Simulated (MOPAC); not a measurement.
# C3H8ClGa (SMILES C[CH2][Ga]([CH3])[Cl]) at PM3

What is the vertical ionisation energy of C3H8ClGa at PM3? 

The calculation is run with MOPAC 23.2.5.

1 further run of the same task is left out (set aside as unsound or not needed).

## (1) The structure to begin with

C3H8ClGa has 13 atoms, charge 0, and is taken as a singlet. As SMILES, `C[CH2][Ga]([CH3])[Cl]`. The shape was relaxed beforehand at PM3. This is one conformer, not always the lowest.

Bond lengths: C1–C2 1.495 Å, C2–Ga3 1.805 Å, Ga3–C4 1.811 Å, Ga3–Cl5 2.265 Å, C1–H6 1.100 Å, C1–H7 1.105 Å, C1–H8 1.105 Å, C2–H9 1.102 Å, C2–H10 1.102 Å, C4–H11 1.096 Å, C4–H12 1.095 Å, C4–H13 1.096 Å. Some angles: C1–C2–Ga3 97.8°, C2–Ga3–C4 138.5°, C2–Ga3–Cl5 112.0°, C4–Ga3–Cl5 109.6°, C1–C2–H9 113.5°, C1–C2–H10 113.5°, Ga3–C2–H9 112.8°, Ga3–C2–H10 112.7°, C2–C1–H6 112.7°, C2–C1–H7 110.8°.

## (2) The harmonic vibrations at PM3

Contents of mol.mop:

```
THERMO(200,600,200) FORCE SINGLET PM3 AUX(PRECISION=6) THREADS=1
C3H8ClGa charge 0
C[CH2][Ga]([CH3])[Cl]
C -1.171374 1 0.842740 1 0.650238 1
C 0.110930 1 1.411916 1 0.134762 1
Ga 0.846206 1 -0.128828 1 -0.450362 1
C 0.506395 1 -1.905779 1 -0.377879 1
Cl 2.749988 1 0.232614 1 -1.623792 1
H -1.835955 1 1.609362 1 1.075022 1
H -0.978501 1 0.092222 1 1.437408 1
H -1.724574 1 0.329037 1 -0.156324 1
H 0.716302 1 1.906450 1 0.912088 1
H -0.029280 1 2.149224 1 -0.672751 1
H 0.493629 1 -2.340513 1 -1.383862 1
H -0.458897 1 -2.106207 1 0.097792 1
H 1.287363 1 -2.421448 1 0.193464 1
```

Launch:

```
mopac mol.mop
```

mol.out:

```text
MOPAC v23.2.5
PM3 CALCULATION RESULTS
[...]
           Empirical Formula: C3 H8 Ga Cl  =    13 atoms
      MOLECULAR POINT GROUP   :   C1
[...]
 DIPOLE           X         Y         Z       TOTAL
 POINT-CHG.    -5.604    -1.729    -0.724     5.909
 HYBRID        -0.458     0.102    -0.048     0.472
 SUM           -6.062    -1.626    -0.772     6.324
          GRADIENT NORM =   0.11745
[...]
         ENERGY IS NOT MEANINGFULL. ZERO POINT ENERGY PRINTED
[...]
 FREQUENCY           -44.93         C  4 -- H 13         +30.7% (-99.9%)      0.0%
[...]
 FREQUENCY           -26.60         C  1 -- C  2         +24.8% (-99.9%)      0.0%
[...]
 FREQUENCY          3098.86         C  4 -- H 13         +57.6% ( 78.1%)     98.3%
[...]
 FREQUENCY          3112.44         C  4 -- H 12         +63.8% ( 82.2%)     99.1%
[...]
 FREQUENCY          3124.88         C  1 -- H  6         +59.1% ( 74.6%)     99.2%
[...]
 FREQUENCY          3197.09         C  4 -- H 11         +34.9% ( 56.8%)     97.1%
[...]
   TEMP. (K)   PARTITION FUNCTION   H.O.F.    ENTHALPY  HEAT CAPACITY ENTROPY
                                   KCAL/MOL   CAL/MOLE    CAL/K/MOL  CAL/K/MOL
 298.00  VIB.     0.1727D+04                  3699.8161    21.2811    27.2284
         ROT.     0.2596D+06                   888.2803     2.9808    27.7553
         INT.     0.4484D+09                  4588.0964    24.2619    54.9837
         TRA.     0.1763D+28                  1480.4672     4.9680    40.9101
         TOT.                      -39.624    6068.5636    29.2299    95.8938
 200.00  VIB.     0.1959D+03                  1890.3509    15.7077    19.9392
         ROT.     0.1428D+06                   596.1613     2.9808    26.5667
[...]
           FORCE CONSTANT IN CARTESIAN COORDINATES (Millidynes/A)
    ATOM   CHEMICAL       X               Y               Z
   NUMBER   SYMBOL  FORCE CONSTANT  FORCE CONSTANT  FORCE CONSTANT
      1       C        8.776723        8.289441        7.940045
      2       C        7.889325        6.349733        7.376078
      3      Ga        2.983441        6.513055        0.793793
      4       C        7.084693        6.355976        7.158343
      5      Cl        1.064351        0.145288        0.030306
      6       H        1.316884        4.673868        0.644679
      7       H        1.268967        1.656025        3.651766
      8       H        1.271383        1.692901        3.605122
      9       H        1.335086        1.461124        3.607156
     10       H        1.333658        1.453097        3.622829
[...]
 * JOB ENDED NORMALLY *
[...]
```

Run time: 0.36 s. Hardware: 1 thread of AMD EPYC 7R43 (Zen 3), shared host.

## (3) The doublet cation: the energy at PM3

Contents of c3h8clga.mop:

```
DISP UHF 1SCF CHARGE=1 PM3 AUX(PRECISION=6) T=10M THREADS=1
C3H8ClGa

C     -1.171374 1     0.842740 1     0.650238 1
C      0.110930 1     1.411916 1     0.134762 1
Ga     0.846206 1    -0.128828 1    -0.450362 1
C      0.506395 1    -1.905779 1    -0.377879 1
Cl     2.749988 1     0.232614 1    -1.623792 1
H     -1.835955 1     1.609362 1     1.075022 1
H     -0.978501 1     0.092222 1     1.437408 1
H     -1.724574 1     0.329037 1    -0.156324 1
H      0.716302 1     1.906450 1     0.912088 1
H     -0.029280 1     2.149224 1    -0.672751 1
H      0.493629 1    -2.340513 1    -1.383862 1
H     -0.458897 1    -2.106207 1     0.097792 1
H      1.287363 1    -2.421448 1     0.193464 1
```

Launch:

```
mopac c3h8clga.mop
```

c3h8clga.out, cut to the lines that bear on the results:

```text
MOPAC v23.2.5
PM3 CALCULATION RESULTS
[...]
           Empirical Formula: C3 H8 Ga Cl  =    13 atoms
      MOLECULAR POINT GROUP   :   C1
[...]
     SCF FIELD WAS ACHIEVED
[...]
                              SUM =        165.90155 KCAL/MOL = FINAL HEAT OF FORMATION
          TOTAL ENERGY            =       -848.00459 EV
          ELECTRONIC ENERGY       =      -2780.75063 EV
          CORE-CORE REPULSION     =       1932.74604 EV
          COSMO AREA              =        143.52 SQUARE ANGSTROMS
          COSMO VOLUME            =        135.69 CUBIC ANGSTROMS
          IONIZATION POTENTIAL    =         15.028721 EV
          ALPHA SOMO LUMO (EV)    =        -15.145 -7.936
          BETA  SOMO LUMO (EV)    =        -15.029 -7.561
          NO. OF ALPHA ELECTRONS  =         15
          NO. OF BETA  ELECTRONS  =         14
          MOLECULAR WEIGHT        =        149.2842         POINT GROUP:  C1
[...]
                             CARTESIAN COORDINATES
   1    C       -1.171374000     0.842740000     0.650238000
[...]
              NET ATOMIC CHARGES AND DIPOLE CONTRIBUTIONS
  ATOM NO.   TYPE          CHARGE      No. of ELECS.   s-Pop       p-Pop
    1          C          -0.134028        4.1340     1.12672     3.00731
    2          C          -0.256726        4.2567     1.25372     3.00301
    3         Ga           0.956809        2.0432     1.57051     0.47268
    4          C          -0.259385        4.2594     1.22236     3.03702
    5         Cl          -0.141732        7.1417     1.96753     5.17420
    6          H           0.122448        0.8776     0.87755
    7          H           0.067228        0.9328     0.93277
    8          H           0.068238        0.9318     0.93176
    9          H           0.125901        0.8741     0.87410
   10          H           0.127756        0.8722     0.87224
   11          H           0.113728        0.8863     0.88627
   12          H           0.098004        0.9020     0.90200
[...]
 DIPOLE           X         Y         Z       TOTAL
 POINT-CHG.    -3.537    -0.759     2.156     4.212
 HYBRID        -0.620    -0.128     0.373     0.734
 SUM           -4.157    -0.887     2.529     4.946
[...]
                    (S**2)  =    1.409828
[...]
 * JOB ENDED NORMALLY *
[...]
```

Wall time 0.06 s (1 thread of AMD EPYC 7R43 (Zen 3), shared host).

## (4) Summary of results

Level: PM3.

| quantity | value |
| --- | --- |
| run 2, PM3: heat of formation | -39.6 kcal/mol |
| run 2, PM3: lowest harmonic wavenumber | 45i cm⁻¹ (imaginary) |
| run 2, PM3: highest harmonic wavenumber | 3197 cm⁻¹ |
| doublet cation: total energy | -31.16359 Eh |
| doublet cation: HOMO energy (over α and β) | -15.03 eV |
| doublet cation: LUMO energy (over α and β) | -7.94 eV |
| doublet cation: heat of formation | 165.9 kcal/mol |
| doublet cation: ⟨S²⟩ | 1.410 |
| vertical ionisation energy (to the doublet cation) | 8.912 eV |

What this shows: The vertical ionisation energy comes to 8.91 eV (206 kcal/mol). 2 modes are imaginary (lowest 45i cm⁻¹): a higher-order saddle point. ⟨S²⟩ (doublet cation) is 1.41 where a pure doublet has 0.75: the reference is spin-contaminated.
